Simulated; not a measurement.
# CdSi2: the cost of one run

Computed with an electronic-structure code (DFT PBEsol, scalar-relativistic, plane waves, PAW, unless a step's input says otherwise).

1 further run of the same task is left out (set aside as unsound or not needed).

## (1) Starting point

It takes space group Fm-3m (No. 225, cubic). Conventional cell: a = 5.391 Å, b = 5.391 Å, c = 5.391 Å, α = 90.00°, β = 90.00°, γ = 90.00°. Si (site symmetry -43m) has 4 Ni at 2.33 Å as nearest neighbours. Ni (site symmetry m-3m) is surrounded by 8 Si at 2.33 Å.

As a file:

```xyz
3
Lattice="0.0000 2.6957 2.6957 2.6957 0.0000 2.6957 2.6957 2.6957 0.0000" Properties=species:S:1:pos:R:3 pbc="T T T"
Si    1.3478    1.3478    1.3478
Si    4.0435    4.0435    4.0435
Ni    0.0000    0.0000    0.0000
```

It goes back to an entry of the Materials Project, which need not be the stable form.

This cell was relaxed beforehand with the same method: volume 13.06 Å³/atom, gap on the mesh none (metal).

## (2) Ni → Cd: the starting cell

The start of CdSi2: fractional positions of relaxed Si2Ni, cell scaled by 1.038, a guess from tabulated radii.

## (3) Probe: one point at the start (CdSi2)

Contents of input.yaml:

```yaml
crystal:
  lattice:
    - [0.0, 2.7976661402, 2.7976661402]
    - [2.7976661402, 0.0, 2.7976661402]
    - [2.7976661402, 2.7976661402, 0.0]
  atoms:
    - { symbol: Si, position: [0.25, 0.25, 0.25] }
    - { symbol: Si, position: [0.75, 0.75, 0.75] }
    - { symbol: Cd, position: [0.0, 0.0, 0.0] }
basis:
  ecutwfc: 420
kpoints:
  mp_grid: { grid: [6, 6, 6] }
hamiltonian:
  xc: pbesol
scf:
  occupations: { method: gaussian, width: 0.1 }
output:
  forces: true
  stress: true
  eigenvalues: true
```

Started as:

```console
$ dft run input.yaml --threads 1 --pin off --max-ram 2560MiB --backend cpu --events-out ev --progress --plain --runs-dir out
```

**Question.** How long does this run take on 1 thread of Arm Neoverse V1, shared host, and how much memory does it need?

About 1.1 s, with a peak of 0.28 GiB.
